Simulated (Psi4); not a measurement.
# CHAlFO+ (SMILES [O+]#[C][AlH][F]) at MN15/cc-pVDZ (sweep point 1)

Aim: the vertical ionisation energy of CHAlFO+ at MN15/cc-pVDZ (sweep point 1), from 2 runs. 

The calculation is run with Psi4 1.11.

### 1 The molecule

CHAlFO+ has 5 atoms, charge +1, and is taken as a singlet. SMILES: `[O+]#[C][AlH][F]`. The shape comes from GFN2-xTB, which is rough for such elements, and wasn't checked as a minimum.

Bond lengths: O1–C2 1.103 Å, C2–Al3 2.205 Å, Al3–F4 1.616 Å, Al3–H5 1.492 Å. Angles: O1–C2–Al3 171.0°, C2–Al3–F4 96.6°, C2–Al3–H5 117.4°, F4–Al3–H5 146.0°.

### 2 A single-point energy at MN15/cc-pVDZ (sweep point 1)

calc.dat reads:

```
memory 1.6 GB

molecule mol {
  1 1
  O      0.875470    -1.765280     1.316800
  C      0.590070    -0.886690     0.714870
  Al    -0.292060     0.719910    -0.510680
  F     -1.742320     0.033220    -0.702740
  H      0.568840     1.898850    -0.818240
  symmetry c1
}

set basis cc-pVDZ
set puream true
set scf_type pk
set dft_radial_points 99
set dft_spherical_points 590

energy("mn15")
```

On the command line:

```console
$ psi4 -i calc.dat -o calc.out -n 1
```

calc.out:

```text
[...]
  Running in c1 symmetry.
[...]
  Nuclear repulsion =  125.006586218126358
[...]
  Multiplicity = 1
[...]
  Nalpha       = 18
  Nbeta        = 18
[...]
    Number of basis functions: 65
[...]
   @RKS iter   1:  -455.54352890108663   -4.84630e-01   8.43077e-03 ADIIS/DIIS
[...]
   @RKS iter   8:  -455.65693125101080   -1.59351e-08   6.30562e-07 DIIS
[...]
    Orbital Energies [Eh]
    ---------------------
    Doubly Occupied:
       1A    -55.613025     2A    -24.493317     3A    -19.208882
       4A    -10.447921     5A     -4.368979     6A     -3.060585
       7A     -3.057687     8A     -3.051674     9A     -1.476900
      10A     -1.410097    11A     -0.877375    12A     -0.791093
      13A     -0.786607    14A     -0.783660    15A     -0.720930
      16A     -0.682842    17A     -0.679761    18A     -0.629076
[...]
  @RKS Final Energy:  -455.65693125101080
   => Energetics <=
    Nuclear Repulsion Energy =            125.0065862181263583
    One-Electron Energy =                -870.3607884187638319
    Two-Electron Energy =                 314.2456962316854288
    DFT Exchange-Correlation Energy =     -24.5484252820587656
    Empirical Dispersion Energy =           0.0000000000000000
    VV10 Nonlocal Energy =                  0.0000000000000000
    Total Energy =                       -455.6569312510108034
[...]
 Multipole Moments:
 ------------------------------------------------------------------------------------
     Multipole            Electronic (a.u.)      Nuclear  (a.u.)        Total (a.u.)
 ------------------------------------------------------------------------------------
 L = 1.  Multiply by 2.5417464519 to convert [e a0] to [Debye]
 Dipole X            :         -0.9825159            2.2126737            1.2301578
 Dipole Y            :         -0.1110532            0.8632822            0.7522291
 Dipole Z            :         -0.3301495            0.3966774            0.0665280
 Magnitude           :                                                    1.4434552
[...]
```

It took 16 s on 1 thread of Intel Xeon Platinum 8488C (Sapphire Rapids), shared host; peak memory 0.88 GiB.

### 3 Doublet [CHAlFO]2+ at the same level

chalfo.in reads:

```
memory 1.6 GB

molecule {
  2 2
  O      0.875470    -1.765280     1.316800
  C      0.590070    -0.886690     0.714870
  Al    -0.292060     0.719910    -0.510680
  F     -1.742320     0.033220    -0.702740
  H      0.568840     1.898850    -0.818240
  units angstrom
  symmetry c1
}

set {
  basis                cc-pVDZ
  reference            uks
  puream               true
  scf_type             pk
  dft_radial_points    99
  dft_spherical_points 590
  maxiter              150
}

e, wfn = energy("mn15", return_wfn=True)
```

On the command line:

```console
$ psi4 -i chalfo.in -o chalfo.out -n 1
```

chalfo.out:

```text
[...]
  Running in c1 symmetry.
[...]
  Nuclear repulsion =  125.006586218126358
[...]
  Multiplicity = 2
[...]
  Nalpha       = 18
  Nbeta        = 17
[...]
    Number of basis functions: 65
[...]
   @UKS iter   1:  -454.78324493867120    2.75654e-01   8.89549e-03 DIIS/ADIIS
[...]
   @UKS iter  13:  -454.94196110136329   -2.68449e-08   6.30902e-07 DIIS
[...]
   @S^2 Observed:                7.630991263E-01
[...]
    Orbital Energies [Eh]
    ---------------------
    Alpha Occupied:
       1A    -55.950367     2A    -24.811979     3A    -19.420747
       4A    -10.676887     5A     -4.698481     6A     -3.388913
       7A     -3.386562     8A     -3.385258     9A     -1.715642
      10A     -1.680310    11A     -1.093067    12A     -1.045138
      13A     -1.008379    14A     -1.002226    15A     -0.986839
      16A     -0.982714    17A     -0.975620    18A     -0.963112
    Alpha Virtual:
      19A     -0.527730    20A     -0.492345    21A     -0.477619
      22A     -0.432253    23A     -0.420071    24A     -0.239572
      25A     -0.221793    26A     -0.197400    27A     -0.177988
[...]
  @UKS Final Energy:  -454.94196110136329
   => Energetics <=
    Nuclear Repulsion Energy =            125.0065862181263583
    One-Electron Energy =                -860.1919343490800429
    Two-Electron Energy =                 304.5604797757829942
    DFT Exchange-Correlation Energy =     -24.3170927461926176
    Empirical Dispersion Energy =           0.0000000000000000
    VV10 Nonlocal Energy =                  0.0000000000000000
    Total Energy =                       -454.9419611013632903
[...]
 Multipole Moments:
 ------------------------------------------------------------------------------------
     Multipole            Electronic (a.u.)      Nuclear  (a.u.)        Total (a.u.)
 ------------------------------------------------------------------------------------
 L = 1.  Multiply by 2.5417464519 to convert [e a0] to [Debye]
 Dipole X            :         -0.6539561            2.2126737            1.5587176
 Dipole Y            :          1.6510397            0.8632822            2.5143220
 Dipole Z            :         -1.1685563            0.3966774           -0.7718789
 Magnitude           :                                                    3.0573211
[...]
```

Run time: 27 s. Hardware: 1 thread of Intel Xeon Platinum 8488C (Sapphire Rapids), shared host; peak memory 0.88 GiB.

### 4 Outcome

At MN15/cc-pVDZ (sweep point 1):

| quantity | value |
| --- | --- |
| singlet CHAlFO+: total energy | -455.65693 Eh |
| singlet CHAlFO+: HOMO energy | -17.12 eV |
| singlet CHAlFO+: LUMO energy | -8.03 eV |
| singlet CHAlFO+: HOMO–LUMO gap | 9.09 eV |
| doublet [CHAlFO]2+: total energy | -454.94196 Eh |
| doublet [CHAlFO]2+: HOMO energy (highest over α and β) | -25.24 eV |
| doublet [CHAlFO]2+: LUMO energy (lowest over α and β) | -21.61 eV |
| doublet [CHAlFO]2+: ⟨S²⟩ | 0.763 |
| vertical ionisation energy (to the doublet dication) | 19.455 eV |

**Reading.** Removing an electron at fixed nuclei costs 19.46 eV (449 kcal/mol). −ε(HOMO) before ionisation, 17.12 eV, is 2.34 eV below this ionisation energy.
